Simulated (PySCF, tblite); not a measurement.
# C₃GaN₃: Lewis adducts, NMR shifts, part 4 of 4

tblite 0.8.0 and PySCF 2.14.0. Atoms count from 0. Earlier steps stand in the parts before.

## 25. NMR shifts (C3H3GaN4): GIAO PBE0/pcSseg-1

The job: settings as JSON, then the geometry in Å.

```
{"job": {"kind": "nmr", "xc": "PBE0", "basis": "pcSseg-1", "pop": false}, "charge": 0, "multiplicity": 1}
N     -2.295747    -2.057156     0.003500
C     -1.422210    -1.293628     0.010420
Ga     0.070367    -0.061491     0.165196
C      1.702717    -0.531540    -0.774525
N      2.713873    -0.830431    -1.258725
C     -0.344012     1.830380     0.307618
N     -0.564602     2.957116     0.474837
N      0.638410    -0.441558     2.116816
H      0.911274    -1.418637     2.242570
H      1.432142     0.140579     2.392526
H     -0.127771    -0.248064     2.765328
```

Level: GIAO PBE0/pcSseg-1 NMR shielding, non-relativistic, gas phase.

Output:

```text
coarse grid: 50856 points
cycle   1  E = -2258.9481870018  dE =  2.454e-01  |g| = 1.170e+00  |ddm| = 3.430e+00
cycle   2  E = -2258.4089246455  dE =  5.393e-01  |g| = 1.997e+00  |ddm| = 1.728e+00
cycle   3  E = -2259.0537470158  dE = -6.448e-01  |g| = 5.777e-01  |ddm| = 1.311e+00
cycle   4  E = -2259.1212074538  dE = -6.746e-02  |g| = 9.290e-02  |ddm| = 3.145e-01
cycle   5  E = -2259.1225426003  dE = -1.335e-03  |g| = 1.069e-02  |ddm| = 4.871e-02
cycle   6  E = -2259.1225648681  dE = -2.227e-05  |g| = 2.407e-03  |ddm| = 1.011e-02
cycle   7  E = -2259.1225661353  dE = -1.267e-06  |g| = 8.251e-04  |ddm| = 2.428e-03
final grid: 107000 points
cycle   8  E = -2259.1225797201  dE =  3.572e-07  |g| = 1.571e-03  |ddm| = 1.574e-03
cycle   9  E = -2259.1225774845  dE =  2.236e-06  |g| = 3.585e-03  |ddm| = 2.570e-03
cycle  10  E = -2259.1225802266  dE = -2.742e-06  |g| = 3.281e-04  |ddm| = 1.815e-03
cycle  11  E = -2259.1225802484  dE = -2.176e-08  |g| = 6.215e-05  |ddm| = 2.121e-04
cycle  12  E = -2259.1225802491  dE = -6.967e-10  |g| = 2.179e-05  |ddm| = 3.863e-05
converged SCF energy = -2259.1225802491

GIAO shielding tensors (ppm)
atom      isotropic    diamagn.    paramagn.     s11        s22        s33       span
  0 N     -108.179     336.525    -444.704   -321.602   -318.412    315.478    637.080
  1 C       59.234     262.837    -203.603    -56.978    -54.648    289.327    346.305
  2 Ga    1613.323    2636.012   -1022.689   1511.761   1662.913   1665.294    153.532
  3 C       59.265     262.814    -203.549    -56.788    -54.721    289.304    346.091
  4 N     -108.293     336.495    -444.788   -322.286   -318.128    315.536    637.822
  5 C       59.207     262.883    -203.676    -57.018    -54.694    289.332    346.350
  6 N     -108.146     336.559    -444.705   -321.551   -318.326    315.439    636.990
  7 N      232.544     318.664     -86.120    227.992    234.719    234.921      6.928
  8 H       28.983      27.890       1.093     22.790     24.745     39.415     16.626
  9 H       28.984      27.960       1.025     22.789     24.762     39.402     16.613
 10 H       28.987      28.019       0.968     22.818     24.792     39.350     16.531
```

Run time: 15 s. Hardware: 1 thread of Arm Neoverse V2, shared host; peak memory 1.1 GiB.

No reference compound was run at this level, so shieldings alone are listed. Atoms listed in one row are averaged.

```tsv
atoms	environment	σ (ppm)
C1, C3, C5	nitrile carbon	59.2
H8, H9, H10	hydrogen on a donor nitrogen of a Lewis adduct	28.98
N0, N4, N6	nitrile nitrogen	-108.2
N7	donor nitrogen of a Lewis adduct	232.5
Ga2	Ga bonded to 3 C, N	1613
```

## 26. Spectra of the species

The job: settings as JSON, then the geometry in Å.

```
{"job": {"kind": "la", "atoms": [2], "partners": ["H-", "F-", "NH3", "pyridine"], "geom": {"xc": "PBE0", "basis": "ma-def2-SVP", "d3": "d3bj", "grid": 1}, "level": {"xc": "wB97X", "basis": "ma-def2-SVP", "d3": "d3bj"}, "spectra": true}, "charge": 0, "multiplicity": 1}
N     -2.157546    -2.165481     0.272215
C     -1.345991    -1.343099     0.168635
Ga    -0.001787     0.004267    -0.004820
C      1.768615    -0.487387    -0.529365
N      2.843420    -0.783721    -0.849652
C     -0.421287     1.836396     0.341627
N     -0.678344     2.948689     0.547581
```

Output:

```text
nmr N#[C][Ga]([C]#N)[C]#N +0: GIAO PBE0/pcSseg-1 NMR shielding, non-relativistic, gas phase
nmr N#[C][Ga-]([F])([C]#N)[C]#N -1: GIAO PBE0/pcSseg-1 NMR shielding, non-relativistic, gas phase
nmr N#[C][Ga-]([NH3+])([C]#N)[C]#N +0: GIAO PBE0/pcSseg-1 NMR shielding, non-relativistic, gas phase
```

Run time: 36 s. Hardware: 1 thread of Arm Neoverse V2, shared host; peak memory 1.1 GiB.

This step only lists the spectra that were run on the species above.

## 27. Single point (C₃GaN₃): wB97X-D3(BJ)/def2-SV(P)

Geometry: PBE0-D3(BJ)/ma-def2-SVP.

The job: settings as JSON, then the geometry in Å.

```
{"job": {"kind": "sp", "xc": "wB97X", "basis": "def2-SV(P)", "d3": "d3bj", "grid": 2}, "charge": 0, "multiplicity": 1}
N     -2.157546    -2.165481     0.272215
C     -1.345991    -1.343099     0.168635
Ga    -0.001787     0.004267    -0.004820
C      1.768615    -0.487387    -0.529365
N      2.843420    -0.783721    -0.849652
C     -0.421287     1.836396     0.341627
N     -0.678344     2.948689     0.547581
```

Output:

```text
coarse grid: 38320 points
cycle   1  E = -2202.7766112650  dE =  2.801e-01  |g| = 9.033e-01  |ddm| = 3.579e+00
cycle   2  E = -2202.5617516496  dE =  2.149e-01  |g| = 1.428e+00  |ddm| = 1.689e+00
cycle   3  E = -2202.9716700196  dE = -4.099e-01  |g| = 1.086e-01  |ddm| = 1.005e+00
cycle   4  E = -2202.9727245882  dE = -1.055e-03  |g| = 7.826e-02  |ddm| = 1.592e-01
cycle   5  E = -2202.9737359559  dE = -1.011e-03  |g| = 5.029e-03  |ddm| = 6.397e-02
cycle   6  E = -2202.9737553816  dE = -1.943e-05  |g| = 1.027e-03  |ddm| = 1.780e-02
cycle   7  E = -2202.9737562083  dE = -8.267e-07  |g| = 3.171e-04  |ddm| = 3.438e-03
final grid: 79896 points
cycle   8  E = -2202.9737020680  dE = -6.576e-08  |g| = 2.406e-04  |ddm| = 6.259e-04
cycle   9  E = -2202.9737020727  dE = -4.736e-09  |g| = 3.192e-04  |ddm| = 3.836e-04
cycle  10  E = -2202.9737020951  dE = -2.241e-08  |g| = 5.518e-05  |ddm| = 2.124e-04
cycle  11  E = -2202.9737020980  dE = -2.903e-09  |g| = 3.060e-05  |ddm| = 9.508e-05
converged SCF energy = -2202.9737020980
```

Run time: 3.6 s. Hardware: 1 thread of Arm Neoverse V2, shared host; peak memory 0.56 GiB.

## 28. Single point (C3FGaN3−): wB97X-D3(BJ)/def2-SV(P)

Geometry: PBE0-D3(BJ)/ma-def2-SVP.

The job: settings as JSON, then the geometry in Å.

```
{"job": {"kind": "sp", "xc": "wB97X", "basis": "def2-SV(P)", "d3": "d3bj", "grid": 2}, "charge": -1, "multiplicity": 1}
N     -2.040159    -2.145062     0.492331
C     -1.339949    -1.316269     0.076732
Ga    -0.137186     0.093206    -0.619640
C      1.741174    -0.527718    -0.572231
N      2.846176    -0.885691    -0.545629
C     -0.341789     1.743201     0.453947
N     -0.469942     2.709602     1.086002
F     -0.583688     0.455345    -2.322708
```

Output:

```text
coarse grid: 43616 points
cycle   1  E = -2302.7309197322  dE = -4.831e-02  |g| = 1.010e+00  |ddm| = 3.642e+00
cycle   2  E = -2302.5280886681  dE =  2.028e-01  |g| = 1.502e+00  |ddm| = 1.736e+00
cycle   3  E = -2302.9362584617  dE = -4.082e-01  |g| = 1.011e-01  |ddm| = 1.038e+00
cycle   4  E = -2302.9374938805  dE = -1.235e-03  |g| = 7.723e-02  |ddm| = 1.251e-01
cycle   5  E = -2302.9386146061  dE = -1.121e-03  |g| = 7.543e-03  |ddm| = 6.672e-02
cycle   6  E = -2302.9386320794  dE = -1.747e-05  |g| = 4.024e-03  |ddm| = 1.641e-02
cycle   7  E = -2302.9386348121  dE = -2.733e-06  |g| = 9.214e-04  |ddm| = 4.262e-03
final grid: 91496 points
cycle   8  E = -2302.9385660824  dE = -1.613e-07  |g| = 7.969e-04  |ddm| = 1.801e-03
cycle   9  E = -2302.9385660950  dE = -1.265e-08  |g| = 7.868e-04  |ddm| = 1.067e-03
cycle  10  E = -2302.9385661685  dE = -7.350e-08  |g| = 4.475e-05  |ddm| = 5.614e-04
cycle  11  E = -2302.9385661696  dE = -1.033e-09  |g| = 2.512e-05  |ddm| = 9.808e-05
converged SCF energy = -2302.9385661696
```

Wall time 5 s (1 thread of Arm Neoverse V2, shared host); peak memory 0.64 GiB.

## 29. Single point (F−): wB97X-D3(BJ)/def2-SV(P)

Geometry: atom.

The job: settings as JSON, then the geometry in Å.

```
{"job": {"kind": "sp", "xc": "wB97X", "basis": "def2-SV(P)", "d3": "d3bj", "grid": 2}, "charge": -1, "multiplicity": 1}
F      0.000000     0.000000     0.000000
```

Output:

```text
coarse grid: 1088 points
cycle   1  E = -99.5619619925  dE = -1.355e-01  |g| = 8.816e-01  |ddm| = 4.309e-01
cycle   2  E = -99.5904608324  dE = -2.850e-02  |g| = 7.873e-01  |ddm| = 9.053e-01
cycle   3  E = -99.6808211366  dE = -9.036e-02  |g| = 6.241e-03  |ddm| = 4.142e-01
cycle   4  E = -99.6808269079  dE = -5.771e-06  |g| = 2.139e-04  |ddm| = 3.289e-03
final grid: 11608 points
cycle   5  E = -99.6964909291  dE = -1.618e-06  |g| = 2.908e-03  |ddm| = 3.347e-03
cycle   6  E = -99.6964912492  dE = -3.201e-07  |g| = 2.478e-03  |ddm| = 2.932e-03
cycle   7  E = -99.6964921527  dE = -9.035e-07  |g| = 2.241e-05  |ddm| = 1.330e-03
cycle   8  E = -99.6964921528  dE = -9.663e-11  |g| = 2.949e-07  |ddm| = 2.468e-05
converged SCF energy = -99.6964921528
```

It took 0.06 s on 1 thread of Arm Neoverse V2, shared host.

## 30. Single point (C3H3GaN4): wB97X-D3(BJ)/def2-SV(P)

Geometry: PBE0-D3(BJ)/ma-def2-SVP.

The job: settings as JSON, then the geometry in Å.

```
{"job": {"kind": "sp", "xc": "wB97X", "basis": "def2-SV(P)", "d3": "d3bj", "grid": 2}, "charge": 0, "multiplicity": 1}
N     -2.295747    -2.057156     0.003500
C     -1.422210    -1.293628     0.010420
Ga     0.070367    -0.061491     0.165196
C      1.702717    -0.531540    -0.774525
N      2.713873    -0.830431    -1.258725
C     -0.344012     1.830380     0.307618
N     -0.564602     2.957116     0.474837
N      0.638410    -0.441558     2.116816
H      0.911274    -1.418637     2.242570
H      1.432142     0.140579     2.392526
H     -0.127771    -0.248064     2.765328
```

Output:

```text
coarse grid: 50856 points
cycle   1  E = -2259.3823984853  dE =  2.505e-01  |g| = 8.640e-01  |ddm| = 3.907e+00
cycle   2  E = -2259.2139755504  dE =  1.684e-01  |g| = 1.326e+00  |ddm| = 1.468e+00
cycle   3  E = -2259.5635990999  dE = -3.496e-01  |g| = 9.627e-02  |ddm| = 8.841e-01
cycle   4  E = -2259.5645961347  dE = -9.970e-04  |g| = 7.770e-02  |ddm| = 1.391e-01
cycle   5  E = -2259.5655080594  dE = -9.119e-04  |g| = 5.408e-03  |ddm| = 5.955e-02
cycle   6  E = -2259.5655228944  dE = -1.483e-05  |g| = 1.597e-03  |ddm| = 1.492e-02
cycle   7  E = -2259.5655239880  dE = -1.094e-06  |g| = 6.783e-04  |ddm| = 3.534e-03
final grid: 107000 points
cycle   8  E = -2259.5654934356  dE = -8.484e-08  |g| = 5.823e-04  |ddm| = 1.283e-03
cycle   9  E = -2259.5654934157  dE =  1.994e-08  |g| = 7.126e-04  |ddm| = 8.308e-04
cycle  10  E = -2259.5654935171  dE = -1.014e-07  |g| = 1.139e-04  |ddm| = 4.746e-04
cycle  11  E = -2259.5654935206  dE = -3.484e-09  |g| = 3.824e-05  |ddm| = 9.134e-05
converged SCF energy = -2259.5654935206
```

It took 6.1 s on 1 thread of Arm Neoverse V2, shared host; peak memory 0.73 GiB.

## 31. Single point (NH₃): wB97X-D3(BJ)/def2-SV(P)

Geometry: PBE0-D3(BJ)/ma-def2-SVP.

The job: settings as JSON, then the geometry in Å.

```
{"job": {"kind": "sp", "xc": "wB97X", "basis": "def2-SV(P)", "d3": "d3bj", "grid": 2}, "charge": 0, "multiplicity": 1}
N      0.008534    -0.004980     0.262919
H     -0.582702    -0.741188    -0.115523
H     -0.348625     0.885497    -0.075098
H      0.943410    -0.130074    -0.118044
```

Output:

```text
coarse grid: 2928 points
cycle   1  E = -56.4911529916  dE = -1.184e-01  |g| = 3.041e-01  |ddm| = 1.531e+00
cycle   2  E = -56.5025514703  dE = -1.140e-02  |g| = 2.227e-01  |ddm| = 3.658e-01
cycle   3  E = -56.5127099271  dE = -1.016e-02  |g| = 2.339e-02  |ddm| = 1.628e-01
cycle   4  E = -56.5128284743  dE = -1.185e-04  |g| = 2.975e-03  |ddm| = 1.839e-02
cycle   5  E = -56.5128321020  dE = -3.628e-06  |g| = 2.491e-04  |ddm| = 4.232e-03
final grid: 27112 points
cycle   6  E = -56.5126782216  dE = -4.232e-06  |g| = 1.707e-03  |ddm| = 3.676e-03
cycle   7  E = -56.5126785031  dE = -2.814e-07  |g| = 1.430e-03  |ddm| = 2.376e-03
cycle   8  E = -56.5126789266  dE = -4.235e-07  |g| = 8.514e-05  |ddm| = 9.636e-04
cycle   9  E = -56.5126789320  dE = -5.400e-09  |g| = 1.668e-05  |ddm| = 2.300e-04
converged SCF energy = -56.5126789320
```

It took 0.15 s on 1 thread of Arm Neoverse V2, shared host.

## 32. Single point (C₈H₅GaN₄): wB97X-D3(BJ)/def2-SV(P)

Geometry: PBE0-D3(BJ)/ma-def2-SVP.

The job: settings as JSON, then the geometry in Å.

```
{"job": {"kind": "sp", "xc": "wB97X", "basis": "def2-SV(P)", "d3": "d3bj", "grid": 2}, "charge": 0, "multiplicity": 1}
N     -2.122522    -2.110394     0.691969
C     -1.351197    -1.290213     0.411351
Ga    -0.066334     0.052713    -0.164017
C      1.780407    -0.560927    -0.133413
N      2.871282    -0.952780    -0.186837
C     -0.413007     1.886678     0.385931
N     -0.649606     3.001251     0.605616
N     -0.421193     0.154565    -2.162572
C     -0.207082    -0.945453    -2.900739
C     -0.426081    -0.957758    -4.269837
C     -0.880480     0.207472    -4.885034
C     -1.099708     1.343698    -4.110106
C     -0.857770     1.281056    -2.744579
H      0.151690    -1.831999    -2.371361
H     -0.240189    -1.869744    -4.838572
H     -1.061787     0.228992    -5.962207
H     -1.454219     2.276411    -4.550646
H     -1.010135     2.143153    -2.089570
```

Output:

```text
coarse grid: 81696 points
cycle   1  E = -2451.0578243494  dE =  1.674e+00  |g| = 8.936e-01  |ddm| = 5.163e+00
cycle   2  E = -2450.8914297960  dE =  1.664e-01  |g| = 1.345e+00  |ddm| = 1.603e+00
cycle   3  E = -2451.2535107752  dE = -3.621e-01  |g| = 1.132e-01  |ddm| = 9.445e-01
cycle   4  E = -2451.2554365448  dE = -1.926e-03  |g| = 8.158e-02  |ddm| = 1.685e-01
cycle   5  E = -2451.2564827573  dE = -1.046e-03  |g| = 9.496e-03  |ddm| = 7.111e-02
cycle   6  E = -2451.2565091186  dE = -2.636e-05  |g| = 3.181e-03  |ddm| = 1.616e-02
cycle   7  E = -2451.2565121655  dE = -3.047e-06  |g| = 7.972e-04  |ddm| = 5.350e-03
final grid: 173784 points
cycle   8  E = -2451.2564251229  dE = -1.681e-07  |g| = 7.791e-04  |ddm| = 1.877e-03
cycle   9  E = -2451.2564250720  dE =  5.090e-08  |g| = 1.017e-03  |ddm| = 1.272e-03
cycle  10  E = -2451.2564252720  dE = -2.000e-07  |g| = 1.203e-04  |ddm| = 6.944e-04
cycle  11  E = -2451.2564252772  dE = -5.272e-09  |g| = 7.448e-05  |ddm| = 1.542e-04
converged SCF energy = -2451.2564252772
```

It took 23 s on 1 thread of Arm Neoverse V2, shared host; peak memory 1.4 GiB.

## 33. Single point (C5H5N): wB97X-D3(BJ)/def2-SV(P)

Geometry: PBE0-D3(BJ)/ma-def2-SVP.

The job: settings as JSON, then the geometry in Å.

```
{"job": {"kind": "sp", "xc": "wB97X", "basis": "def2-SV(P)", "d3": "d3bj", "grid": 2}, "charge": 0, "multiplicity": 1}
N     -1.575097    -0.277101    -0.003230
C     -0.700341    -1.280400     0.004951
C      0.683027    -1.095385     0.004085
C      1.176208     0.207277    -0.005810
C      0.267726     1.263186    -0.014406
C     -1.095650     0.964622    -0.012677
H     -1.121415    -2.292274     0.012693
H      1.353770    -1.957162     0.011106
H      2.252755     0.396779    -0.006788
H      0.604063     2.302161    -0.022385
H     -1.836704     1.772124    -0.019367
```

Output:

```text
coarse grid: 9592 points
cycle   1  E = -248.1461300886  dE =  1.249e+00  |g| = 3.165e-01  |ddm| = 3.673e+00
cycle   2  E = -248.1635882800  dE = -1.746e-02  |g| = 2.570e-01  |ddm| = 6.107e-01
cycle   3  E = -248.1765562995  dE = -1.297e-02  |g| = 5.124e-02  |ddm| = 2.627e-01
cycle   4  E = -248.1772210419  dE = -6.647e-04  |g| = 1.810e-02  |ddm| = 8.264e-02
cycle   5  E = -248.1773077529  dE = -8.671e-05  |g| = 5.609e-03  |ddm| = 2.771e-02
cycle   6  E = -248.1773177506  dE = -9.998e-06  |g| = 1.307e-03  |ddm| = 9.177e-03
final grid: 93896 points
cycle   7  E = -248.2008813206  dE = -9.916e-06  |g| = 1.647e-03  |ddm| = 1.367e-02
cycle   8  E = -248.2008818403  dE = -5.197e-07  |g| = 1.111e-03  |ddm| = 2.960e-03
cycle   9  E = -248.2008821478  dE = -3.076e-07  |g| = 1.724e-04  |ddm| = 1.136e-03
cycle  10  E = -248.2008821598  dE = -1.196e-08  |g| = 1.018e-04  |ddm| = 2.921e-04
cycle  11  E = -248.2008821636  dE = -3.831e-09  |g| = 2.470e-05  |ddm| = 1.522e-04
converged SCF energy = -248.2008821636
```

Run time: 2.2 s. Hardware: 1 thread of Arm Neoverse V2, shared host; peak memory 0.55 GiB.

## 34. Lewis adducts: wB97X-D3(BJ)/def2-SV(P)

This step combines the energies above: geometries from PBE0-D3(BJ)/ma-def2-SVP, zero-point and thermal terms from GFN2-xTB.

The job: settings as JSON, then the geometry in Å.

```
{"job": {"kind": "la", "atoms": [2], "partners": ["H-", "F-", "NH3", "pyridine"], "geom": {"xc": "PBE0", "basis": "ma-def2-SVP", "d3": "d3bj", "grid": 1}, "level": {"xc": "wB97X", "basis": "def2-SV(P)", "d3": "d3bj"}}, "charge": 0, "multiplicity": 1}
N     -2.157546    -2.165481     0.272215
C     -1.345991    -1.343099     0.168635
Ga    -0.001787     0.004267    -0.004820
C      1.768615    -0.487387    -0.529365
N      2.843420    -0.783721    -0.849652
C     -0.421287     1.836396     0.341627
N     -0.678344     2.948689     0.547581
```

Output (the driver's rows laid out field by field):

```text
Lewis adducts, wB97X-D3(BJ)/def2-SV(P) // PBE0-D3(BJ)/ma-def2-SVP

row 1
  formula                 C3FGaN3
  charge                  -1
  multiplicity            1
  smiles                  N#[C][Ga-]([F])([C]#N)[C]#N
  kept                    yes
  pieces                  1
  point_group             C3v
  partner                 F-
  start_atom              2
  bound_to                2 Ga 1.797
  nearest                 2 Ga 1.797
  parent_bonds_kept       yes
  electronic              704.61
  enthalpy                701.95
  free_energy             667.58
  partner_charge          -0.574

row 2
  formula                 C3H3GaN4
  charge                  0
  multiplicity            1
  smiles                  N#[C][Ga-]([NH3+])([C]#N)[C]#N
  kept                    yes
  pieces                  1
  point_group             C3v
  partner                 NH3
  start_atom              2
  bound_to                2 Ga 2.068
  nearest                 2 Ga 2.068
  parent_bonds_kept       yes
  electronic              207.71
  enthalpy                203.7
  free_energy             164.12
  partner_charge          0.325

row 3
  formula                 C8H5GaN4
  charge                  0
  multiplicity            1
  smiles                  N#[C][Ga-]([C]#N)([C]#N)[n+]1ccccc1
  kept                    yes
  pieces                  1
  point_group             C1
  partner                 pyridine
  start_atom              2
  bound_to                2 Ga 2.032
  nearest                 2 Ga 2.032
  parent_bonds_kept       yes
  electronic              214.87
  enthalpy                209.04
  free_energy             162.59
  partner_charge          0.368
```

Run time: 40 s. Hardware: 1 thread of Arm Neoverse V2, shared host; peak memory 0.55 GiB.

Energy given off on binding (kJ/mol, gas phase, 298 K for the thermal columns):

```tsv
partner	nearest atom	electronic	enthalpy	free energy
F-	Ga2, 1.80 Å	704.6	702.0	667.6
NH3	Ga2, 2.07 Å	207.7	203.7	164.1
pyridine	Ga2, 2.03 Å	214.9	209.0	162.6
```

## 35. Outcome

What follows sums up all 4 parts.

| quantity | value |
| --- | --- |
| strongest single infrared mode (GFN2-xTB) | 2300 cm⁻¹, 75 km/mol |
| zero-point energy (GFN2-xTB) | 13.7 kcal/mol |
| point group | D3h |
| rotational constants (main isotopes) | 1.92, 1.91, 0.96 GHz |
| surface potential, least and greatest | -1.16 V and 4.95 V |
| binding enthalpy (−ΔH), F- (wB97X-D3(BJ)/ma-def2-SVP) | 518.0 kJ/mol |
| binding enthalpy (−ΔH), NH3 (wB97X-D3(BJ)/ma-def2-SVP) | 185.0 kJ/mol |
| binding enthalpy (−ΔH), pyridine (wB97X-D3(BJ)/ma-def2-SVP) | 210.0 kJ/mol |
| shieldings of C, N, Ga (PBE0/pcSseg-1, a mean where the table joins atoms) | C1 61.3, N0 -123.8, Ga2 1513.5 ppm |
| binding enthalpy (−ΔH), F- (wB97X-D3(BJ)/def2-SV(P)) | 702.0 kJ/mol |
| binding enthalpy (−ΔH), NH3 (wB97X-D3(BJ)/def2-SV(P)) | 203.7 kJ/mol |

All 15 modes are real, so the xTB geometry is a minimum. Unscaled tight-binding wavenumbers are off by several per cent, some by more. Its intensities can rank the bands wrongly. Relaxing lowered the energy by 0.215 eV in 6 steps; the close pair that moved most is Ga2–C3, from 1.995 to 1.911 Å (PBE0/ma-def2-SVP). The next job takes another geometry, as its input shows. No frequency check was run at this level, so the end point may be a saddle. Steps that list no spin-orbit terms leave them out, which matters at and beside the heavy atoms. At wB97X-D3(BJ)/ma-def2-SVP the binding enthalpy (−ΔH) runs from 185.0 kJ/mol (NH3) to 518.0 kJ/mol (F-). At PBE0/pcSseg-1: The widest tensor belongs to N0, N4, N6: span 642 ppm, with a paramagnetic part of -458 ppm. At wB97X-D3(BJ)/def2-SV(P) the binding enthalpy (−ΔH) runs from 203.7 kJ/mol (NH3) to 702.0 kJ/mol (F-). def2-SV(P) has no diffuse functions, so free anions lie too high and their energies here are off.
